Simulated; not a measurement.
# A two-dimensional sheet of SiGe of the honeycomb type: a line through a two-coordinate scan

Aim: follow the energy of a two-dimensional sheet of SiGe of the honeycomb type (2 atoms in the cell) along one coordinate, lattice constant a of the sheet (both vectors scaled alike), with the other held at buckling: height of Si1 above Ge2 = 0.000 Å.

Method: DFT PBE, scalar-relativistic, plane waves, PAW.

29 further runs of the same task are left out: 29 set aside as unsound or not needed. Runs told in other sessions of the task aren't counted.

## 1. Starting point

It takes space group P-6m2 (No. 187, hexagonal). Conventional cell: a = 3.744 Å, b = 3.744 Å, c = 28.000 Å, α = 90.00°, β = 90.00°, γ = 120.00°. Around Si (site symmetry -6m2) lie 3 Ge at 2.16 Å. Ge (site symmetry -6m2) is surrounded by 3 Si at 2.16 Å.

As a file:

```
Si Ge
1.0
     3.74400    0.00000    0.00000
    -1.87200    3.24240    0.00000
     0.00000    0.00000   28.00000
Si Ge
1 1
Direct
  0.33333 0.66667 0.50000
  0.66667 0.33333 0.50000
```

This is the geometry of the first run shown, built on a cell relaxed beforehand with the same method.

## 2. The scan

Atoms count from 1 in the order of the input.

The lattice constant and the buckling of a sheet are varied, nothing relaxed.

The axes are (1) lattice constant a of the sheet (both vectors scaled alike): 8 values from 3.744 to 4.099 Å; (2) buckling: height of Si1 above Ge2: 8 values from 0.000 to 1.000 Å.

Nothing else is relaxed. Points are written as (first, second).

## 3. Grid point (3.744 Å, 0.000 Å)

The sheet is isolated along c: the input cuts the Coulomb interaction between periodic copies.

The input, input.yaml:

```yaml
crystal:
  lattice:
    - [3.744, 0.0, 0.0]
    - [-1.872, 3.2423991118, 0.0]
    - [0.0, 0.0, 28.0]
  atoms:
    - { symbol: Si, position: [0.3333333333, 0.6666666667, 0.5] }
    - { symbol: Ge, position: [0.6666666667, 0.3333333333, 0.5] }
  periodic: [true, true, false]
basis:
  ecutwfc: 420
kpoints:
  mp_grid: { grid: [12, 12, 1] }
hamiltonian:
  xc: pbe
  pseudopotentials: { kind: paw, paw: { folder: soft_1 } }
scf:
  occupations: { method: gaussian, width: 0.1 }
output:
  forces: true
  stress: true
  eigenvalues: true
```

Started as:

```
> dft run input.yaml --threads 1 --pin off --max-ram 3072MiB --backend cpu --events-out ev --progress --plain --runs-dir out
```

Output, shortened:

```text
Warning: RAYON_NUM_THREADS=1 ignored (pool sized by the plan → 1); use --threads N
[...]
Pseudopotentials: kind: paw
Pseudopotential: Si, paw, valence charge 4, recommended cutoff 420 eV (normal), <dir>
Pseudopotential: Ge, paw, valence charge 14, recommended cutoff 420 eV (normal), <dir>
Functional definition: PBE
[...]
Crystal: 2 atoms, lattice volume = 339.907 Å³
Basis set: ecut = 420 eV, 6645 PW (Γ), exchange–correlation on 54×54×384 points (8 copies of the dense FFT grid, shifted against one another)
Bands: 13, of which v1, the nominal top of the filled ones, is band 9 counted from 1 (8 counted from 0)
Symmetry: 12 space group operations
Space group: P-6m2 (ITA 187), of the structure as read, at distance tolerance 7.0e-5 Å
k-points: 19 of 144 (time reversal used)
[...]
SCF iter   1: F=—  HF=-4929.413717 eV  |F-HF|=—  |Δ(HF+E_count)|=         —  Δρ=1.65e-2  dr2=9.56e-1  ethr=3.10e-3  ⟨swp⟩=12.1  Hψ=2477  notcnv=0
[...]
SCF iter   7: F=-4929.125725 eV  HF=-4929.125725 eV  |F-HF|=2.24e-7  |Δ(HF+E_count)|=   1.13e-6  Δρ=3.33e-6  dr2=3.45e-8  ethr=5.56e-10  ⟨swp⟩=15.3  Hψ=2004  notcnv=0
[...]
SCF converged after 7 iterations
Free energy (F): -4929.125725 eV
[...]
E sigma→0 (E₀):  -4929.125001 eV
Entropy (-TS):   -0.001450 eV (-0.725 meV/atom)
Fermi energy:    -4.385284 eV
[...]
--- Forces (eV/Å), atoms counted from 1 ---
  atom   1  Si     0.00000000    -0.00000000     0.00000000
  atom   2  Ge    -0.00000000     0.00000000     0.00000000
[...]
--- 2D stress c σ (N/m, compression-positive) ---
        8.784470       0.000000       0.000000
        0.000000       8.784470       0.000000
        0.000000       0.000000       0.000000
  P = ½ c Tr σ = 8.7845 N/m
--- Band table (eV; the first three rows and the last of 19) ---
  k-point 0: bands = ["-29.2204", "-29.2204", "-29.2005", "-29.1473", "-29.1473", "-17.0169", "-7.9896", "-5.9368", "-5.9368", "-2.5122", "-1.3997", "-1.1691", "-1.1691"]
[...]
  ° read free of the cell's end (the report's vacuum.weakly_bound_levels)
```

Wall time 14 s (1 thread of Intel Xeon Platinum 8259CL at 2.50GHz (Skylake/Cascade Lake), shared host); peak memory 0.52 GiB.

This gives work function 4.39 eV; gap on the mesh 0.06 eV, too small against the smearing to count.

## 4. The run at (3.795 Å, 0.000 Å)

input.yaml, as its differences from that of step 3:

```diff
@@ -2,4 +2,4 @@
   lattice:
-    - [3.744, 0.0, 0.0]
-    - [-1.872, 3.2423991118, 0.0]
+    - [3.795, 0.0, 0.0]
+    - [-1.8975, 3.2865664074, 0.0]
     - [0.0, 0.0, 28.0]
@@ -22 +22,5 @@
   eigenvalues: true
+  write_density: true
+  write_potential: true
+  elf: true
+  volumetric_format: npy
```

Started as:

```
> dft run input.yaml --threads 1 --pin off --max-ram 3072MiB --backend cpu --events-out ev --progress --plain --runs-dir out
```

Output, shortened:

```text
[...]
WARN: The input density's exchange-correlation potential varies sharply where the density is thin. Do not read a vacuum level from v_tot or v_xc, or from such a field of the output density. On a cell that repeats whose density bears no net charge and no dipole along the vacuum's axis use [...]
SCF converged after 7 iterations
Free energy (F): -4929.282269 eV
[...]
E sigma→0 (E₀):  -4929.281513 eV
Entropy (-TS):   -0.001511 eV (-0.755 meV/atom)
Fermi energy:    -4.412179 eV
[...]
--- Forces (eV/Å), atoms counted from 1 ---
  atom   1  Si    -0.00000000     0.00000000     0.00000000
  atom   2  Ge     0.00000000    -0.00000000     0.00000000
[...]
--- 2D stress c σ (N/m, compression-positive) ---
        6.342423       0.000000       0.000000
        0.000000       6.342423       0.000000
        0.000000       0.000000       0.000000
  P = ½ c Tr σ = 6.3424 N/m
--- Band table (eV; the first three rows and the last of 19) ---
  k-point 0: bands = ["-29.2639", "-29.2639", "-29.2515", "-29.2025", "-29.2025", "-16.8633", "-7.8916", "-6.0245", "-6.0245", "-2.9520", "-1.4029", "-1.2894", "-1.2894"]
[...]
  ° read free of the cell's end (the report's vacuum.weakly_bound_levels)
```

It took 18 s on 1 thread of Intel Xeon Platinum 8259CL at 2.50GHz (Skylake/Cascade Lake), shared host; peak memory 0.54 GiB.

From the log: work function 4.41 eV; gap on the mesh 0.04 eV, too small against the smearing to count.

Density in a lattice plane of the grid's cell (edges 3.80 and 3.80 Å, at 0.500 of the third edge), which holds Si and Ge.

Values in e/Å³, 12 rows by 12 columns:
```
 0.05  0.08  0.15  0.28  0.46  0.60  0.60  0.47  0.28  0.15  0.08  0.05
 0.09  0.15  0.24  0.35  0.41  0.43  0.41  0.37  0.24  0.15  0.09  0.08
 0.20  0.28  0.35  0.29  0.22  0.22  0.30  0.36  0.28  0.20  0.16  0.16
 0.38  0.46  0.41  0.22  0.15  0.22  0.40  0.47  0.38  0.32  0.30  0.32
 0.60  0.60  0.43  0.22  0.22  0.43  0.60  0.60  0.59  0.61  0.61  0.57
 0.70  0.60  0.41  0.30  0.40  0.60  0.71  0.89  2.46  3.92  1.86  0.83
 0.59  0.47  0.37  0.36  0.47  0.60  0.89  3.91 18.34 17.97  3.78  0.85
 0.38  0.28  0.24  0.28  0.38  0.59  2.46 18.34 41.60 18.92  2.26  0.59
 0.20  0.15  0.15  0.20  0.32  0.61  3.92 17.97 18.92  4.41  0.70  0.33
 0.09  0.08  0.09  0.16  0.30  0.61  1.86  3.78  2.26  0.70  0.31  0.16
 0.05  0.05  0.08  0.16  0.32  0.57  0.83  0.85  0.59  0.33  0.16  0.08
 0.04  0.05  0.09  0.20  0.38  0.60  0.70  0.59  0.38  0.20  0.09  0.05
```
Columns run along the first of these edges and rows up along the second, over one cell in 12 and 12 even steps from the bottom left corner. Atoms in the plane (fractional): Si at (0.33, 0.67), Ge at (0.67, 0.33).

ELF in the same plane.

Ten even steps from ' ' (0.02) to '@' (0.89):
```
      ..::==**##%%@@@@@@@@@@@@%%##++--::..      
    ..::--++**##%%@@@@@@@@@@%%##**==--....      
....::--==++****##########****++====--::....    
::--==++++++======++++++====++++++==----::::::::
++++****++==----====------==++****++++==------==
########**==--======----==**##%%##**++========++
%%%%@@%%**======++====++##%%@@%%##**++====++++##
@@@@@@%%##==========**%%@@@@@@%%**++++====++**##
@@@@@@%%**==----==**%%@@@@@@%%**++========++**%%
@@@@@@%%**==--==**%%@@@@@@%%**==--::::::--==**%%
@@@@@@##**====**%%@@@@%%##**==::::......::==**%%
@@@@%%##++++**##%%@@%%##++==::..::::....::==**##
%%####++++++**##%%####++==::..--++==....--++**##
##**++====++********++==--....==++--..::==++****
++==------==++++++++==--::..........::--==++++++
::::....::----========----::....::--==========--
..    ....::--======++====------==========--::::
        ..::--==++++****++++++++**++++==--::..  
        ..::--++**################**++==::..    
        ..--++**##%%@@@@@@@@@@%%%%**++--..      
```
Columns run along the first of these edges and rows up along the second, over one cell in 24 and 20 even steps from the bottom left corner. Atoms in the plane (fractional): Si at (0.33, 0.67), Ge at (0.67, 0.33).

Both are smooth fields of the valence electrons: close to the nuclei they are not physical.

The highest ELF values outside the cores: 0.90 on the Si–Ge line, 0.9 Å from Si.

## 5. Grid point (3.845 Å, 0.000 Å)

input.yaml, as its differences from that of step 4:

```diff
@@ -2,4 +2,4 @@
   lattice:
-    - [3.795, 0.0, 0.0]
-    - [-1.8975, 3.2865664074, 0.0]
+    - [3.845, 0.0, 0.0]
+    - [-1.9225, 3.3298676776, 0.0]
     - [0.0, 0.0, 28.0]
@@ -22,5 +22 @@
   eigenvalues: true
-  write_density: true
-  write_potential: true
-  elf: true
-  volumetric_format: npy
```

Started as:

```
> dft run input.yaml --threads 1 --pin off --max-ram 3072MiB --backend cpu --events-out ev --progress --plain --runs-dir out
```

Output, shortened:

```text
Warning: RAYON_NUM_THREADS=1 ignored (pool sized by the plan → 1); use --threads N
[...]
[... 4 set-up lines as earlier in the session ...]
[...]
Crystal: 2 atoms, lattice volume = 358.494 Å³
Basis set: ecut = 420 eV, 6993 PW (Γ), exchange–correlation on 54×54×384 points (8 copies of the dense FFT grid, shifted against one another)
Bands: 13, of which v1, the nominal top of the filled ones, is band 9 counted from 1 (8 counted from 0)
[... 1 set-up line as earlier in the session ...]
Space group: P-6m2 (ITA 187), of the structure as read, at distance tolerance 7.1e-5 Å
k-points: 19 of 144 (time reversal used)
[...]
SCF iter   1: F=—  HF=-4929.604620 eV  |F-HF|=—  |Δ(HF+E_count)|=         —  Δρ=1.50e-2  dr2=7.89e-1  ethr=3.10e-3  ⟨swp⟩=11.2  Hψ=2332  notcnv=0
[...]
SCF iter   7: F=-4929.391208 eV  HF=-4929.391208 eV  |F-HF|=4.29e-8  |Δ(HF+E_count)|=   5.54e-8  Δρ=3.44e-6  dr2=3.08e-8  ethr=5.56e-10  ⟨swp⟩=14.4  Hψ=1890  notcnv=0
[...]
SCF converged after 7 iterations
Free energy (F): -4929.391208 eV
[...]
E sigma→0 (E₀):  -4929.390434 eV
Entropy (-TS):   -0.001547 eV (-0.774 meV/atom)
Fermi energy:    -4.436500 eV
[...]
--- Forces (eV/Å), atoms counted from 1 ---
  atom   1  Si    -0.00000000    -0.00000000     0.00000000
  atom   2  Ge     0.00000000     0.00000000     0.00000000
[...]
--- 2D stress c σ (N/m, compression-positive) ---
        4.262806       0.000000       0.000000
        0.000000       4.262806       0.000000
        0.000000       0.000000       0.000000
  P = ½ c Tr σ = 4.2628 N/m
--- Band table (eV; the first three rows and the last of 19) ---
  k-point 0: bands = ["-29.3090", "-29.3090", "-29.3024", "-29.2573", "-29.2573", "-16.7165", "-7.7984", "-6.1012", "-6.1012", "-3.3746", "-1.4008", "-1.4008", "-1.3956"]
[...]
  ° read free of the cell's end (the report's vacuum.weakly_bound_levels)
```

Wall time 15 s (1 thread of Intel Xeon Platinum 8259CL at 2.50GHz (Skylake/Cascade Lake), shared host); peak memory 0.52 GiB.

This gives work function 4.44 eV; gap on the mesh 0.02 eV, too small against the smearing to count.

## 6. Point (3.896 Å, 0.000 Å)

input.yaml, as its differences from that of step 5:

```diff
@@ -2,4 +2,4 @@
   lattice:
-    - [3.845, 0.0, 0.0]
-    - [-1.9225, 3.3298676776, 0.0]
+    - [3.896, 0.0, 0.0]
+    - [-1.948, 3.3740349732, 0.0]
     - [0.0, 0.0, 28.0]
```

Started as:

```
> dft run input.yaml --threads 1 --pin off --max-ram 3072MiB --backend cpu --events-out ev --progress --plain --runs-dir out
```

Output, shortened:

```text
Warning: RAYON_NUM_THREADS=1 ignored (pool sized by the plan → 1); use --threads N
[...]
[... 4 set-up lines as earlier in the session ...]
[...]
Crystal: 2 atoms, lattice volume = 368.067 Å³
Basis set: ecut = 420 eV, 7281 PW (Γ), exchange–correlation on 54×54×384 points (8 copies of the dense FFT grid, shifted against one another)
Bands: 13, of which v1, the nominal top of the filled ones, is band 9 counted from 1 (8 counted from 0)
[... 1 set-up line as earlier in the session ...]
Space group: P-6m2 (ITA 187), of the structure as read, at distance tolerance 7.2e-5 Å
k-points: 19 of 144 (time reversal used)
[...]
SCF iter   1: F=—  HF=-4929.644362 eV  |F-HF|=—  |Δ(HF+E_count)|=         —  Δρ=1.43e-2  dr2=7.17e-1  ethr=3.10e-3  ⟨swp⟩=10.9  Hψ=2306  notcnv=0
[...]
SCF iter   7: F=-4929.462070 eV  HF=-4929.462070 eV  |F-HF|=4.85e-9  |Δ(HF+E_count)|=   1.59e-7  Δρ=3.17e-6  dr2=2.40e-8  ethr=5.56e-10  ⟨swp⟩=13.6  Hψ=1839  notcnv=0
[...]
SCF converged after 7 iterations
Free energy (F): -4929.462070 eV
[...]
E sigma→0 (E₀):  -4929.461288 eV
Entropy (-TS):   -0.001564 eV (-0.782 meV/atom)
Fermi energy:    -4.459345 eV
[...]
--- Forces (eV/Å), atoms counted from 1 ---
  atom   1  Si     0.00000000    -0.00000000     0.00000000
  atom   2  Ge     0.00000000     0.00000000     0.00000000
[...]
--- 2D stress c σ (N/m, compression-positive) ---
        2.428539       0.000000       0.000000
       -0.000000       2.428539       0.000000
        0.000000       0.000000       0.000000
  P = ½ c Tr σ = 2.4285 N/m
--- Band table (eV; the first three rows and the last of 19) ---
  k-point 0: bands = ["-29.3573", "-29.3573", "-29.3552", "-29.3139", "-29.3139", "-16.5704", "-7.7062", "-6.1708", "-6.1708", "-3.7914", "-1.5088", "-1.5088", "-1.3839"]
[...]
  ° read free of the cell's end (the report's vacuum.weakly_bound_levels)
```

It took 13 s on 1 thread of Intel Xeon Platinum 8259CL at 2.50GHz (Skylake/Cascade Lake), shared host; peak memory 0.53 GiB.

This gives work function 4.46 eV; gap on the mesh 8 meV, too small against the smearing to count.

## 7. Point (3.947 Å, 0.000 Å)

input.yaml, as its differences from that of step 6:

```diff
@@ -2,4 +2,4 @@
   lattice:
-    - [3.896, 0.0, 0.0]
-    - [-1.948, 3.3740349732, 0.0]
+    - [3.947, 0.0, 0.0]
+    - [-1.9735, 3.4182022688, 0.0]
     - [0.0, 0.0, 28.0]
```

Started as:

```
> dft run input.yaml --threads 1 --pin off --max-ram 3072MiB --backend cpu --events-out ev --progress --plain --runs-dir out
```

Output, shortened:

```text
[...]
SCF converged after 7 iterations
Free energy (F): -4929.497071 eV
[...]
E sigma→0 (E₀):  -4929.496288 eV
Entropy (-TS):   -0.001566 eV (-0.783 meV/atom)
Fermi energy:    -4.480420 eV
[...]
--- Forces (eV/Å), atoms counted from 1 ---
  atom   1  Si    -0.00000000    -0.00000000     0.00000000
  atom   2  Ge     0.00000000     0.00000000     0.00000000
[...]
--- 2D stress c σ (N/m, compression-positive) ---
        0.853403      -0.000000       0.000000
       -0.000000       0.853403       0.000000
        0.000000       0.000000       0.000000
  P = ½ c Tr σ = 0.8534 N/m
--- Band table (eV; the first three rows and the last of 19) ---
  k-point 0: bands = ["-29.4094", "-29.4083", "-29.4083", "-29.3716", "-29.3716", "-16.4283", "-7.6168", "-6.2324", "-6.2324", "-4.1921", "-1.6109", "-1.6109", "-1.3702"]
[...]
  ° read free of the cell's end (the report's vacuum.weakly_bound_levels)
```

Wall time 16 s (1 thread of Intel Xeon Platinum 8259CL at 2.50GHz (Skylake/Cascade Lake), shared host); peak memory 0.53 GiB.

Read from this run: work function 4.48 eV; gap on the mesh 5 meV, too small against the smearing to count.

## 8. Point (3.997 Å, 0.000 Å)

input.yaml, as its differences from that of step 7:

```diff
@@ -2,4 +2,4 @@
   lattice:
-    - [3.947, 0.0, 0.0]
-    - [-1.9735, 3.4182022688, 0.0]
+    - [3.997, 0.0, 0.0]
+    - [-1.9985, 3.4615035389, 0.0]
     - [0.0, 0.0, 28.0]
```

Started as:

```
> dft run input.yaml --threads 1 --pin off --max-ram 3072MiB --backend cpu --events-out ev --progress --plain --runs-dir out
```

Output, shortened:

```text
[...]
SCF converged after 7 iterations
Free energy (F): -4929.501670 eV
[...]
E sigma→0 (E₀):  -4929.500790 eV
Entropy (-TS):   -0.001761 eV (-0.880 meV/atom)
Fermi energy:    -4.522263 eV
[...]
--- Forces (eV/Å), atoms counted from 1 ---
  atom   1  Si     0.00000000    -0.00000000     0.00000000
  atom   2  Ge     0.00000000     0.00000000     0.00000000
[...]
--- 2D stress c σ (N/m, compression-positive) ---
       -0.311426       0.000000       0.000000
        0.000000      -0.311426       0.000000
        0.000000       0.000000       0.000000
  P = ½ c Tr σ = -0.3114 N/m
--- Band table (eV; the first three rows and the last of 19) ---
  k-point 0: bands = ["-29.4421", "-29.4385", "-29.4385", "-29.4076", "-29.4076", "-16.2805", "-7.5236", "-6.2727", "-6.2727", "-4.5564", "-1.6942", "-1.6942", "-1.3533"]
[...]
  ° read free of the cell's end (the report's vacuum.weakly_bound_levels)
```

It took 14 s on 1 thread of Intel Xeon Platinum 8259CL at 2.50GHz (Skylake/Cascade Lake), shared host; peak memory 0.54 GiB.

This gives work function 4.52 eV.

## 9. Changing settings: ecutwfc left out

input.yaml, as its differences from that of step 8:

```diff
@@ -9,4 +9,2 @@
   periodic: [true, true, false]
-basis:
-  ecutwfc: 420
 kpoints:
@@ -20,3 +18,3 @@
   forces: true
+  eigenvalues: true
   stress: true
-  eigenvalues: true
```

Started as:

```
> dft run input.yaml --threads 1 --pin off --max-ram 3072MiB --backend cpu --events-out ev --progress --plain --runs-dir out
```

Output, shortened:

```text
Warning: RAYON_NUM_THREADS=1 ignored (pool sized by the plan → 1); use --threads N
[...]
[... 4 set-up lines as earlier in the session ...]
[...]
Crystal: 2 atoms, lattice volume = 387.398 Å³
Basis set: ecut = 420 eV, 7605 PW (Γ), exchange–correlation on 54×54×384 points (8 copies of the dense FFT grid, shifted against one another)
Bands: 13, of which v1, the nominal top of the filled ones, is band 9 counted from 1 (8 counted from 0)
[... 1 set-up line as earlier in the session ...]
Space group: P-6m2 (ITA 187), of the structure as read, at distance tolerance 7.3e-5 Å
k-points: 19 of 144 (time reversal used)
[...]
SCF iter   1: F=—  HF=-4929.637618 eV  |F-HF|=—  |Δ(HF+E_count)|=         —  Δρ=1.30e-2  dr2=6.01e-1  ethr=3.10e-3  ⟨swp⟩=10.4  Hψ=2281  notcnv=0
[...]
SCF iter   7: F=-4929.501670 eV  HF=-4929.501670 eV  |F-HF|=6.15e-9  |Δ(HF+E_count)|=   1.39e-8  Δρ=1.40e-6  dr2=8.67e-9  ethr=5.56e-10  ⟨swp⟩=12.6  Hψ=1706  notcnv=0
[...]
SCF converged after 7 iterations
Free energy (F): -4929.501670 eV
[...]
E sigma→0 (E₀):  -4929.500790 eV
Entropy (-TS):   -0.001761 eV (-0.880 meV/atom)
Fermi energy:    -4.522263 eV
[...]
--- Forces (eV/Å), atoms counted from 1 ---
  atom   1  Si     0.00000000    -0.00000000     0.00000000
  atom   2  Ge     0.00000000     0.00000000     0.00000000
[...]
--- 2D stress c σ (N/m, compression-positive) ---
       -0.311426       0.000000       0.000000
        0.000000      -0.311426       0.000000
        0.000000       0.000000       0.000000
  P = ½ c Tr σ = -0.3114 N/m
--- Band table (eV; the first three rows and the last of 19) ---
  k-point 0: bands = ["-29.4421", "-29.4385", "-29.4385", "-29.4076", "-29.4076", "-16.2805", "-7.5236", "-6.2727", "-6.2727", "-4.5564", "-1.6942", "-1.6942", "-1.3533"]
[...]
  ° read free of the cell's end (the report's vacuum.weakly_bound_levels)
```

It took 9.9 s on 1 thread of Intel Xeon Platinum 8259CL at 2.50GHz (Skylake/Cascade Lake), shared host; peak memory 0.53 GiB.

| run | ending | energy change | gap (eV) | force (eV/Å) | cycles | time |
| --- | --- | --- | --- | --- | --- | --- |
| step 8 | converged | 0 | 0.00 | 0.00 | 7 | 14 s |
| variant | converged | 0.0 meV/atom | 0.00 | 0.00 | 7 | 9.9 s |

The changed keys (ecutwfc) make no visible difference here (energy 0.0 meV/atom).

## 10. Point (4.048 Å, 0.000 Å)

input.yaml, as its differences from that of step 8:

```diff
@@ -2,4 +2,4 @@
   lattice:
-    - [3.997, 0.0, 0.0]
-    - [-1.9985, 3.4615035389, 0.0]
+    - [4.048, 0.0, 0.0]
+    - [-2.024, 3.5056708345, 0.0]
     - [0.0, 0.0, 28.0]
```

Started as:

```
> dft run input.yaml --threads 1 --pin off --max-ram 3072MiB --backend cpu --events-out ev --progress --plain --runs-dir out
```

Output, shortened:

```text
[...]
SCF converged after 7 iterations
Free energy (F): -4929.482923 eV
[...]
E sigma→0 (E₀):  -4929.482309 eV
Entropy (-TS):   -0.001228 eV (-0.614 meV/atom)
Fermi energy:    -4.552873 eV
[...]
--- Forces (eV/Å), atoms counted from 1 ---
  atom   1  Si     0.00000000    -0.00000000     0.00000000
  atom   2  Ge     0.00000000     0.00000000     0.00000000
[...]
--- 2D stress c σ (N/m, compression-positive) ---
       -1.393296       0.000000       0.000000
        0.000000      -1.393296       0.000000
        0.000000       0.000000       0.000000
  P = ½ c Tr σ = -1.3933 N/m
--- Band table (eV; the first three rows and the last of 19) ---
  k-point 0: bands = ["-29.4854", "-29.4807", "-29.4807", "-29.4540", "-29.4540", "-16.1401", "-7.4354", "-6.3141", "-6.3141", "-4.9179", "-1.7808", "-1.7808", "-1.3370"]
[...]
  ° read free of the cell's end (the report's vacuum.weakly_bound_levels)
```

It took 17 s on 1 thread of Intel Xeon Platinum 8259CL at 2.50GHz (Skylake/Cascade Lake), shared host; peak memory 0.55 GiB.

Read from this run: work function 4.55 eV.

(Part 1 of 2 ends here.)
